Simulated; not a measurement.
# SiGe4Pt: a trial structure relaxed, part 2 of 3

Aim: relax a trial structure of SiGe4Pt and see where it ends.

DFT PBE, scalar-relativistic, plane waves, PAW. The steps go on from the part before.

## Step 3: Relaxation on the finer mesh

Input file input.yaml:

```yaml
crystal:
  lattice:
    - [0.0, 3.89692218, 3.89692218]
    - [3.89692218, 0.0, 3.89692218]
    - [3.89692218, 3.89692218, 0.0]
  atoms:
    - { symbol: Si, position: [0.25, 0.25, 0.25] }
    - { symbol: Ge, position: [0.125, 0.625, 0.625] }
    - { symbol: Ge, position: [0.625, 0.625, 0.625] }
    - { symbol: Ge, position: [0.625, 0.125, 0.625] }
    - { symbol: Ge, position: [0.625, 0.625, 0.125] }
    - { symbol: Pt, position: [0.0, 0.0, 0.0] }
basis:
  ecutwfc: 420
kpoints:
  mp_grid: { grid: [8, 8, 8] }
hamiltonian:
  xc: pbe
scf:
  occupations: { method: gaussian, width: 0.1 }
output:
  forces: true
  stress: true
  eigenvalues: true
  write_density: true
  write_potential: true
  elf: true
  volumetric_format: npy
relax:
  adjacent_minimum: "off"
  f_tol: 0.01
  max_steps: 80
  cell: { stress_tol: 0.05 }
```

The run is started by

```sh
$ dft run input.yaml --threads 1 --pin off --max-ram 2560MiB --backend cpu --events-out ev --progress --plain --runs-dir out
```

What it wrote:

```text
Warning: RAYON_NUM_THREADS=1 ignored (pool sized by the plan → 1); use --threads N
Engine: dft, x86_64-unknown-linux-gnu
Pseudopotentials: kind: paw
Pseudopotential: Si, paw, valence charge 4, recommended cutoff 420 eV (normal), Si.paw
Pseudopotential: Ge, paw, valence charge 14, recommended cutoff 420 eV (normal), Ge.paw
Pseudopotential: Pt, paw, valence charge 18, recommended cutoff 420 eV (normal), Pt.paw
Functional definition: PBE
  parameter kappa = 0.804
  parameter beta = 0.06672455060314922
  exchange = pbe_x(kappa = kappa, mu = beta*pi^2/3)
  correlation = pbe_c(beta = beta)
Crystal: 6 atoms, lattice volume = 118.357 Å³
Basis set: ecut = 420 eV, 2277 PW (Γ), exchange–correlation on 80×80×80 points (8 copies of the dense FFT grid, shifted against one another)
Bands: 47, of which v1, the nominal top of the filled ones, is band 39 counted from 1 (38 counted from 0)
Symmetry: 24 space group operations
Space group: F-43m (ITA 216), of the structure as read, at distance tolerance 4.9e-5 Å
k-points: 29 of 512 (time reversal used)
Non-local potential: Si, projectors of the file, l = 0: 2, l = 1: 2, l = 2: 2
Non-local potential: Ge, projectors of the file, l = 0: 2, l = 1: 2, l = 2: 3, l = 3: 1
Non-local potential: Pt, projectors of the file, l = 0: 3, l = 1: 2, l = 2: 2, l = 3: 1
PAW form: soft (Blöchl's): semilocal exchange-correlation on the pseudo side does not see the compensation charge
PAW one-centre angular grid: Si, 110 points (default); XC on 64 Gauss nodes
PAW one-centre angular grid: Ge, 590 points (default); XC on 64 Gauss nodes
PAW one-centre angular grid: Pt, 590 points (default); XC on 64 Gauss nodes
Initial density: superposition of atomic densities (neutral atoms: chi_scale 0, normalization atom), corrected by the library's trained network
Initial wavefunctions: pseudopotential atomic-orbital guess
Functional: x = pbe(κ = 0.804, μ = 0.2195149727645171), c = pbe(β = 0.06672455060314922)
SCF iter   1: F=—  HF=-30335.147641 eV  |F-HF|=—  |Δ(HF+E_count)|=         —  Δρ=2.69e-3  dr2=1.46e-2  ethr=1.77e-3  ⟨swp⟩=5.9  Hψ=4726  notcnv=0
preconditioner: auto → Kerker (q_TF=auto, 2.545 Å⁻¹)  [metal: Δε(μ)=0.078 eV  Ē_g=18.475 eV  σ=0.100 eV  W_gap=0.37  n_scr=26 (ndim 8)  ℏωp=28.6 eV  f_vac=0.000  D(μ)=3.79/eV (n_scr^D=26)]
SCF iter   2: F=—  HF=-30335.147662 eV  |F-HF|=—  |Δ(HF+E_count)|=   2.15e-5  Δρ=1.55e-3  dr2=5.41e-3  ethr=1.88e-5  ⟨swp⟩=2.0  Hψ=1796  notcnv=0
SCF iter   3: F=—  HF=-30335.146959 eV  |F-HF|=—  |Δ(HF+E_count)|=   7.03e-4  Δρ=2.74e-4  dr2=1.69e-4  ethr=6.94e-6  ⟨swp⟩=2.0  Hψ=1539  notcnv=0
SCF iter   4: F=—  HF=-30335.146921 eV  |F-HF|=—  |Δ(HF+E_count)|=   3.88e-5  Δρ=1.16e-4  dr2=1.62e-5  ethr=2.16e-7  ⟨swp⟩=2.0  Hψ=2321  notcnv=0
SCF iter   5: F=—  HF=-30335.146905 eV  |F-HF|=—  |Δ(HF+E_count)|=   1.56e-5  Δρ=4.74e-5  dr2=2.03e-6  ethr=2.08e-8  ⟨swp⟩=2.0  Hψ=2309  notcnv=0
SCF iter   6: F=-30335.146905 eV  HF=-30335.146905 eV  |F-HF|=3.01e-8  |Δ(HF+E_count)|=   2.44e-7  Δρ=8.59e-6  dr2=9.59e-8  ethr=1.28e-10  ⟨swp⟩=9.3  Hψ=9517  notcnv=0
SCF 1 converged in 6 iterations: F = -30335.146905 eV  dr2 = 9.59e-8
relax step   1: F+E_penalty+E_count = -30335.14690525 eV  Δ(F+E_penalty+E_count) = +0.000e0 eV  max|allowed force component| = 3.205e-2 eV/Å  Δτ_max = 0.0000 Å  P = -2.839 GPa  Ω = 118.357 Å³  (6 SCF iters, dr2 threshold 1.00e-7 eV, accepted)
Crystal: 6 atoms, lattice volume = 112.286 Å³
Basis set: ecut = 420 eV, 2133 PW (Γ), exchange–correlation on 80×80×80 points (8 copies of the dense FFT grid, shifted against one another)
Initial density: handed on by an earlier stage of this run
Initial wavefunctions: those handed on with the density
iter 1 solved again at ethr=1.49e-4 eV; its pass at ethr=3.10e-3 eV (dr2=1.16e-1 eV) is discarded
SCF iter   1: F=—  HF=-30335.205304 eV  |F-HF|=—  |Δ(HF+E_count)|=         —  Δρ=6.24e-3  dr2=1.18e-1  ethr=1.49e-4  ⟨swp⟩=1.0  Hψ=5907  notcnv=0
preconditioner: auto → Kerker (q_TF=auto, 2.568 Å⁻¹)  [metal: Δε(μ)=0.052 eV  Ē_g=18.655 eV  σ=0.100 eV  W_gap=0.27  n_scr=26 (ndim 8)  ℏωp=29.3 eV  f_vac=0.000  D(μ)=3.74/eV (n_scr^D=26)]
SCF iter   2: F=—  HF=-30335.195048 eV  |F-HF|=—  |Δ(HF+E_count)|=   1.03e-2  Δρ=3.20e-3  dr2=3.56e-2  ethr=1.49e-4  ⟨swp⟩=1.0  Hψ=1363  notcnv=0
SCF iter   3: F=—  HF=-30335.190330 eV  |F-HF|=—  |Δ(HF+E_count)|=   4.72e-3  Δρ=5.56e-4  dr2=1.02e-3  ethr=4.56e-5  ⟨swp⟩=1.8  Hψ=1408  notcnv=0
SCF iter   4: F=—  HF=-30335.190166 eV  |F-HF|=—  |Δ(HF+E_count)|=   1.65e-4  Δρ=1.95e-4  dr2=3.37e-5  ethr=1.30e-6  ⟨swp⟩=2.2  Hψ=2367  notcnv=0
SCF iter   5: F=—  HF=-30335.190111 eV  |F-HF|=—  |Δ(HF+E_count)|=   5.49e-5  Δρ=7.80e-5  dr2=7.17e-6  ethr=4.33e-8  ⟨swp⟩=2.0  Hψ=2344  notcnv=0
SCF iter   6: F=-30335.190110 eV  HF=-30335.190110 eV  |F-HF|=1.69e-7  |Δ(HF+E_count)|=   7.13e-7  Δρ=1.62e-5  dr2=4.46e-7  ethr=7.69e-10  ⟨swp⟩=6.6  Hψ=9261  notcnv=0
SCF 2 converged in 6 iterations: F = -30335.190110 eV  dr2 = 4.46e-7
relax step   2: F+E_penalty+E_count = -30335.19010975 eV  Δ(F+E_penalty+E_count) = -4.320e-2 eV  max|allowed force component| = 3.624e-3 eV/Å  Δτ_max = 0.0041 Å  P = +0.832 GPa  Ω = 112.286 Å³  energy of the carried Pulay correction = +1.234e-3 eV  (6 SCF iters, dr2 threshold 6.00e-7 eV, accepted)
Crystal: 6 atoms, lattice volume = 113.602 Å³
Basis set: ecut = 420 eV, 2229 PW (Γ), exchange–correlation on 80×80×80 points (8 copies of the dense FFT grid, shifted against one another)
iter 1 solved again at ethr=6.61e-6 eV; its pass at ethr=3.10e-3 eV (dr2=5.15e-3 eV) is discarded
SCF iter   1: F=—  HF=-30335.193750 eV  |F-HF|=—  |Δ(HF+E_count)|=         —  Δρ=1.37e-3  dr2=5.81e-3  ethr=6.61e-6  ⟨swp⟩=2.3  Hψ=5749  notcnv=0
preconditioner: auto → Kerker (q_TF=auto, 2.563 Å⁻¹)  [metal: Δε(μ)=0.046 eV  Ē_g=18.615 eV  σ=0.100 eV  W_gap=0.26  n_scr=26 (ndim 8)  ℏωp=29.1 eV  f_vac=0.000  D(μ)=3.74/eV (n_scr^D=26)]
SCF iter   2: F=—  HF=-30335.193224 eV  |F-HF|=—  |Δ(HF+E_count)|=   5.26e-4  Δρ=6.78e-4  dr2=1.64e-3  ethr=6.61e-6  ⟨swp⟩=1.0  Hψ=1363  notcnv=0
SCF iter   3: F=—  HF=-30335.192996 eV  |F-HF|=—  |Δ(HF+E_count)|=   2.28e-4  Δρ=1.23e-4  dr2=5.14e-5  ethr=2.10e-6  ⟨swp⟩=1.3  Hψ=1384  notcnv=0
SCF iter   4: F=—  HF=-30335.192972 eV  |F-HF|=—  |Δ(HF+E_count)|=   2.41e-5  Δρ=4.54e-5  dr2=2.30e-6  ethr=6.59e-8  ⟨swp⟩=2.0  Hψ=2352  notcnv=0
iter 5 did not close the SCF: its close was put off for the readings that it lacked (scf_convergence_deferred on its scf_iter line)
SCF iter   5: F=-30335.192969 eV  HF=-30335.192969 eV  |F-HF|=2.03e-7  |Δ(HF+E_count)|=   2.72e-6  Δρ=1.80e-5  dr2=4.96e-7  ethr=2.95e-9  ⟨swp⟩=2.0  Hψ=2293  notcnv=0
SCF iter   6: F=-30335.192969 eV  HF=-30335.192969 eV  |F-HF|=1.68e-9  |Δ(HF+E_count)|=   6.48e-8  Δρ=4.07e-6  dr2=1.40e-8  ethr=6.35e-10  ⟨swp⟩=5.9  Hψ=7879  notcnv=0
SCF 3 converged in 6 iterations: F = -30335.192969 eV  dr2 = 1.40e-8
relax step   3: F+E_penalty+E_count = -30335.19296932 eV  Δ(F+E_penalty+E_count) = -2.860e-3 eV  max|allowed force component| = 1.211e-3 eV/Å  Δτ_max = 0.0000 Å  P = -0.060 GPa  Ω = 113.602 Å³  energy of the carried Pulay correction = +9.613e-4 eV  (6 SCF iters, dr2 threshold 6.00e-7 eV, accepted)
Crystal: 6 atoms, lattice volume = 113.513 Å³
iter 1 solved again at ethr=3.86e-8 eV; its pass at ethr=3.10e-3 eV (dr2=3.01e-5 eV) is discarded
SCF iter   1: F=—  HF=-30335.193006 eV  |F-HF|=—  |Δ(HF+E_count)|=         —  Δρ=1.03e-4  dr2=3.19e-5  ethr=3.86e-8  ⟨swp⟩=2.3  Hψ=5221  notcnv=0
preconditioner: auto → Kerker (q_TF=auto, 2.563 Å⁻¹)  [metal: Δε(μ)=0.043 eV  Ē_g=18.618 eV  σ=0.100 eV  W_gap=0.24  n_scr=26 (ndim 8)  ℏωp=29.2 eV  f_vac=0.000  D(μ)=3.73/eV (n_scr^D=26)]
SCF iter   2: F=—  HF=-30335.192998 eV  |F-HF|=—  |Δ(HF+E_count)|=   7.75e-6  Δρ=5.38e-5  dr2=9.87e-6  ethr=3.86e-8  ⟨swp⟩=1.0  Hψ=1363  notcnv=0
SCF iter   3: F=—  HF=-30335.192990 eV  |F-HF|=—  |Δ(HF+E_count)|=   8.45e-6  Δρ=9.47e-6  dr2=2.55e-7  ethr=1.26e-8  ⟨swp⟩=1.8  Hψ=1414  notcnv=0
SCF iter   4: F=—  HF=-30335.192998 eV  |F-HF|=—  |Δ(HF+E_count)|=   7.60e-6  Δρ=3.56e-6  dr2=1.08e-8  ethr=3.27e-10  ⟨swp⟩=2.0  Hψ=2377  notcnv=0
iter 5 did not close the SCF: its close was put off for the readings that it lacked (scf_convergence_deferred on its scf_iter line)
SCF iter   5: F=-30335.192997 eV  HF=-30335.192997 eV  |F-HF|=7.60e-10  |Δ(HF+E_count)|=   1.53e-8  Δρ=1.36e-6  dr2=2.34e-9  ethr=1.38e-11  ⟨swp⟩=2.0  Hψ=2348  notcnv=0
SCF iter   6: F=-30335.192997 eV  HF=-30335.192997 eV  |F-HF|=7.28e-12  |Δ(HF+E_count)|=  1.75e-10  Δρ=3.08e-7  dr2=1.13e-10  ethr=2.99e-12  ⟨swp⟩=4.1  Hψ=6676  notcnv=0
SCF 4 converged in 6 iterations: F = -30335.192997 eV  dr2 = 1.13e-10
relax step   4: F+E_penalty+E_count = -30335.19299749 eV  Δ(F+E_penalty+E_count) = -2.816e-5 eV  max|allowed force component| = 5.079e-3 eV/Å  Δτ_max = 0.0006 Å  P = -0.003 GPa  Ω = 113.513 Å³  energy of the carried Pulay correction = +9.797e-4 eV  (6 SCF iters, dr2 threshold 9.04e-9 eV, accepted)
Initial wavefunctions: pseudopotential atomic-orbital guess (no wavefunctions were taken with the density)
iter 1 solved again at ethr=3.84e-8 eV; its pass at ethr=3.10e-3 eV (dr2=3.00e-5 eV) is discarded
SCF iter   1: F=—  HF=-30335.192027 eV  |F-HF|=—  |Δ(HF+E_count)|=         —  Δρ=4.93e-5  dr2=4.97e-7  ethr=3.84e-8  ⟨swp⟩=3.1  Hψ=7816  notcnv=0
preconditioner: auto → Kerker (q_TF=auto, 2.563 Å⁻¹)  [metal: Δε(μ)=0.044 eV  Ē_g=18.618 eV  σ=0.100 eV  W_gap=0.24  n_scr=26 (ndim 8)  ℏωp=29.2 eV  f_vac=0.000  D(μ)=3.73/eV (n_scr^D=26)]
SCF iter   2: F=—  HF=-30335.192017 eV  |F-HF|=—  |Δ(HF+E_count)|=   1.02e-5  Δρ=3.09e-5  dr2=3.15e-7  ethr=6.38e-10  ⟨swp⟩=2.0  Hψ=2491  notcnv=0
SCF iter   3: F=—  HF=-30335.192017 eV  |F-HF|=—  |Δ(HF+E_count)|=   1.27e-7  Δρ=1.08e-5  dr2=4.46e-8  ethr=4.03e-10  ⟨swp⟩=3.0  Hψ=2497  notcnv=0
SCF iter   4: F=—  HF=-30335.192017 eV  |F-HF|=—  |Δ(HF+E_count)|=   6.00e-9  Δρ=1.62e-6  dr2=1.93e-9  ethr=5.72e-11  ⟨swp⟩=2.1  Hψ=2430  notcnv=0
SCF iter   5: F=—  HF=-30335.192017 eV  |F-HF|=—  |Δ(HF+E_count)|=  2.51e-10  Δρ=3.13e-7  dr2=9.19e-11  ethr=2.47e-12  ⟨swp⟩=2.0  Hψ=2374  notcnv=0
SCF iter   6: F=-30335.192017 eV  HF=-30335.192017 eV  |F-HF|=3.64e-12  |Δ(HF+E_count)|=  1.82e-11  Δρ=6.01e-8  dr2=4.58e-12  ethr=1.00e-12  ⟨swp⟩=5.0  Hψ=5320  notcnv=0
SCF 5 converged in 6 iterations: F = -30335.192017 eV  dr2 = 4.58e-12
relax step   5: F+E_penalty+E_count = -30335.19201728 eV  Δ(F+E_penalty+E_count) = +9.802e-4 eV  max|allowed force component| = 5.076e-3 eV/Å  Δτ_max = 0.0000 Å  P = -0.001 GPa  Ω = 113.513 Å³  stress off target by 1.19e-3 GPa  SCF on the basis re-selected at this cell (its energy is not comparable with the rows above)  (6 SCF iters)
basis re-selected at this cell: Δ(F+E_penalty+E_count) = +9.802e-4 eV, ΔP = +0.002 GPa vs the last step (what re-selecting the basis moved, of the pressure what is left beyond the Pulay correction that the steps carried, after the strain that the cell walked since its last selection, with what the two solves' SCF thresholds leave and, on support functions, any second-order correction that the steps lacked; it is no measure of the basis error at this ecutwfc). This SCF's stress stands 1.19e-3 GPa from its target on what of the cell is left free (relax.cell.stress_tol is 5.00e-2 GPa) and its largest allowed force component is 5.08e-3 eV/Å (relax.f_tol is 1.00e-2 eV/Å): within both
SCF converged after 6 iterations
Free energy (F): -30335.192017 eV
Harris-Foulkes:  -30335.192017 eV  (|F-HF|=3.64e-12)
Internal energy: -30335.173374 eV  (E = F + TS)
E sigma→0 (E₀):  -30335.182696 eV
Entropy (-TS):   -0.018643 eV (-3.107 meV/atom)
Fermi energy:    11.561892 eV
--- Per-component energies (eV) ---
  E_band       = -731.082677
  E_kinetic    = 1115.127687
  E_local      = -11476.821661  (includes V_loc(G=0)·N_el)
  E_nonlocal   = 1888.741176
  E_hartree    = 4930.613715
  E_xc         = -617.589596
  E_vxc        = -604.932489  (∫ρ·V_xc dr)
  E_paw        = -18030.531595  (= ΣΔE_a)
  E_vpaw       = -1514.426123  (= ΣTr[D̂ρ^β])
  E_aug_tail   = 0.001253  (compensation charges beyond the density's cutoff)
  E_ewald      = -8144.714352
  E_smearing   = -0.018643  (= −TS)
  E_closure    = 0.000000  (closes the sum)
  Σ components = -30335.192017   (vs F -30335.192017, Δ=0.00e0)
--- Forces (eV/Å), atoms counted from 1 ---
  atom   1  Si     0.00000000     0.00000000     0.00000000
  atom   2  Ge     0.00507569    -0.00507569    -0.00507569
  atom   3  Ge     0.00507569     0.00507569     0.00507569
  atom   4  Ge    -0.00507569     0.00507569    -0.00507569
  atom   5  Ge    -0.00507569    -0.00507569     0.00507569
  atom   6  Pt     0.00000000     0.00000000     0.00000000
  max |Σ_I F_I| component: 1.96e-16 eV/Å
--- Stress (GPa, compression-positive) ---
       -0.001194      -0.000000      -0.000000
       -0.000000      -0.001194      -0.000000
       -0.000000       0.000000      -0.001194
  P = ⅓ Tr σ = -0.0012 GPa (-0.012 kbar)
--- Band table (eV; the first three rows and the last of 29) ---
  k-point 0: bands = ["-85.9437", "-40.1917", "-40.1917", "-40.1917", "-13.4475", "-13.3828", "-13.3828", "-13.3826", "-13.3826", "-13.3826", "-13.2931", "-13.2931", "-13.2931", "-13.2323", "-13.2323", "-13.2323", "-13.2240", "-13.2240", "-13.1951", "-13.1951", "-13.1951", "-13.1394", "-13.1394", "-13.1394", "-1.5281", "4.9687", "5.2134", "5.2134", "5.2134", "5.8128", "6.9951", "6.9951", "6.9951", "8.0887", "8.0887", "10.4159", "10.4159", "10.4159", "11.6285", "11.6345", "11.6345", "11.6345", "12.0186", "12.0186", "18.1941", "18.1941", "18.1941"]
  k-point 1: bands = ["-85.9437", "-40.1917", "-40.1917", "-40.1917", "-13.4412", "-13.3819", "-13.3819", "-13.3806", "-13.3743", "-13.3743", "-13.2931", "-13.2911", "-13.2911", "-13.2340", "-13.2340", "-13.2323", "-13.2251", "-13.2251", "-13.2030", "-13.1958", "-13.1958", "-13.1473", "-13.1473", "-13.1394", "-1.4240", "3.8982", "5.0880", "5.0880", "5.2286", "6.2548", "7.1022", "7.1022", "7.8764", "8.2798", "8.2798", "9.8889", "10.2306", "10.2306", "11.1567", "11.2442", "11.2442", "12.7710", "12.7710", "13.0339", "17.0705", "17.2449", "17.2449"]
  k-point 2: bands = ["-85.9437", "-40.1917", "-40.1917", "-40.1917", "-13.4262", "-13.3800", "-13.3800", "-13.3726", "-13.3507", "-13.3507", "-13.2930", "-13.2853", "-13.2853", "-13.2403", "-13.2403", "-13.2324", "-13.2269", "-13.2269", "-13.2253", "-13.1996", "-13.1996", "-13.1676", "-13.1676", "-13.1394", "-1.1212", "2.6692", "4.8247", "4.8488", "4.8488", "7.0411", "7.2987", "7.2987", "8.7499", "8.7499", "8.8500", "9.7833", "9.8276", "9.8276", "11.1655", "11.1655", "11.3880", "13.8299", "13.8299", "14.2401", "15.5810", "15.5810", "15.7697"]
  k-point 28: bands = ["-85.9437", "-40.1917", "-40.1917", "-40.1917", "-13.3611", "-13.3609", "-13.3534", "-13.3508", "-13.2973", "-13.2934", "-13.2913", "-13.2896", "-13.2674", "-13.2657", "-13.2596", "-13.2578", "-13.2484", "-13.2471", "-13.2308", "-13.2304", "-13.2018", "-13.2013", "-13.1922", "-13.1919", "0.5396", "0.6863", "2.7413", "3.5083", "5.8117", "7.5854", "7.8200", "8.2394", "9.1907", "9.2518", "9.5002", "9.8154", "9.8444", "11.6642", "11.7765", "12.1075", "12.9796", "13.2696", "13.7947", "14.1648", "14.9901", "15.8823", "15.9773"]
--- Relaxed structure (4 steps of the walk, 4 accepted, 1 SCFs on fresh bases) ---
  F+E_penalty+E_count = -30335.19201728 eV   max|allowed force component| = 5.076e-3 eV/Å   (the final SCF, on the basis selected at the relaxed cell)
  cell:  # Å, volume = 113.5133 Å³
    - [3.856260490653829e-34, 3.843016282435859, 3.843016282435859]
    - [3.843016282435859, 9.90557476182545e-34, 3.843016282435859]
    - [3.843016282435859, 3.843016282435859, 4.337579935698415e-33]
  atoms:
    - { symbol: Si, position: [0.25, 0.25, 0.25] }
    - { symbol: Ge, position: [0.12603850526208904, 0.6246538315793037, 0.6246538315793037] }
    - { symbol: Ge, position: [0.6246538315793037, 0.6246538315793037, 0.6246538315793037] }
    - { symbol: Ge, position: [0.6246538315793037, 0.12603850526208904, 0.6246538315793037] }
    - { symbol: Ge, position: [0.6246538315793037, 0.6246538315793037, 0.12603850526208904] }
    - { symbol: Pt, position: [-5.593383744709739e-20, -2.3185010340765296e-20, 5.999121425673125e-20] }
```

Wall time 35 s (1 thread of Intel Xeon 6975P-C (Granite Rapids), shared host); peak memory 0.48 GiB.

Step by step:

| step | E - E(step 1) (eV/cell) | largest force component (eV/Å) | pressure (GPa) | volume (Å³) |
| --- | --- | --- | --- | --- |
| 1 | 0.0000 | 0.0321 | -2.84 | 118.36 |
| 2 | -0.0432 | 0.0036 | 0.83 | 112.29 |
| 3 | -0.0461 | 0.0012 | -0.06 | 113.60 |
| 4 | -0.0461 | 0.0051 | 0.00 | 113.51 |
| 5 | -0.0451 | 0.0051 | 0.00 | 113.51 |

Step 1 is the start. Step 5 repeats the geometry before it on a plane-wave basis chosen anew for that cell, so its energy need not be comparable with the rows above.

Lengths and angles in the start's conventional setting:

|  | before | after | change |
| --- | --- | --- | --- |
| a (Å) | 7.794 | 7.686 | -1.4 % |
| b (Å) | 7.794 | 7.686 | -1.4 % |
| c (Å) | 7.794 | 7.686 | -1.4 % |
| volume (Å³/atom) | 19.73 | 18.92 | -4.1 % |
| shortest distance (Å) | 2.756 | 2.710 | -1.7 % |
| space group (0.01 Å) | F-43m | F-43m | same |

Forces and stress were held to the start's 24 operations: a distortion of lower symmetry was not tested.

The maps below are laid out on this run's own conventional cell (a, b, c = 7.686, 7.686, 7.686 Å).

Density in a lattice plane of the grid's cell (edges 7.69 and 7.69 Å, at 0.125 of the third edge), which holds Ge.

Ten even steps from '0' (0.10 e/Å³) to '9' (37.49 e/Å³):
```
000000000000000000000000
000000000000003930000000
000000000000003930000000
000000000000000000000000
000000000000000000000000
000000000000000000000000
000000000000000000003930
000000000000000000003930
000000000000000000000000
000000000000000000000000
000000000000000000000000
003930000000000000000000
003930000000000000000000
000000000000000000000000
000000000000000000000000
000000000000000000000000
000000003930000000000000
000000003930000000000000
000000000000000000000000
000000000000000000000000
```
Columns run along the first of these edges and rows up along the second, over one cell in 24 and 20 even steps from the bottom left corner. Atoms in the plane (fractional): Ge at (0.12, 0.38), Ge at (0.62, 0.88), Ge at (0.38, 0.12), Ge at (0.88, 0.62).

ELF in the same plane.

Values, 12 rows by 12 columns:
```
0.29 0.25 0.21 0.24 0.25 0.28 0.41 0.12 0.13 0.40 0.21 0.25
0.20 0.21 0.46 0.64 0.46 0.25 0.41 0.13 0.13 0.41 0.24 0.21
0.32 0.24 0.65 0.78 0.64 0.24 0.32 0.40 0.41 0.43 0.41 0.40
0.41 0.25 0.46 0.65 0.46 0.21 0.20 0.21 0.24 0.41 0.13 0.13
0.41 0.28 0.25 0.24 0.21 0.25 0.29 0.25 0.21 0.40 0.13 0.12
0.44 0.41 0.41 0.32 0.20 0.29 0.37 0.29 0.20 0.32 0.41 0.41
0.41 0.12 0.13 0.40 0.21 0.25 0.29 0.25 0.21 0.24 0.25 0.28
0.41 0.13 0.13 0.41 0.24 0.21 0.20 0.21 0.46 0.64 0.46 0.25
0.32 0.40 0.41 0.43 0.41 0.40 0.32 0.24 0.65 0.78 0.64 0.24
0.20 0.21 0.24 0.41 0.13 0.13 0.41 0.25 0.46 0.65 0.46 0.21
0.29 0.25 0.21 0.40 0.13 0.12 0.41 0.28 0.25 0.24 0.21 0.25
0.37 0.29 0.20 0.32 0.41 0.41 0.44 0.41 0.41 0.32 0.20 0.29
```
Columns run along the first of these edges and rows up along the second, over one cell in 12 and 12 even steps from the bottom left corner. Atoms in the plane (fractional): Ge at (0.12, 0.38), Ge at (0.62, 0.88), Ge at (0.38, 0.12), Ge at (0.88, 0.62).

Both are smooth fields of the valence electrons: close to the nuclei they are not physical.

The highest ELF values outside the cores: 0.81 in the shell around Si, 0.9 Å from Si.

(Part 2 of 3 ends here.)
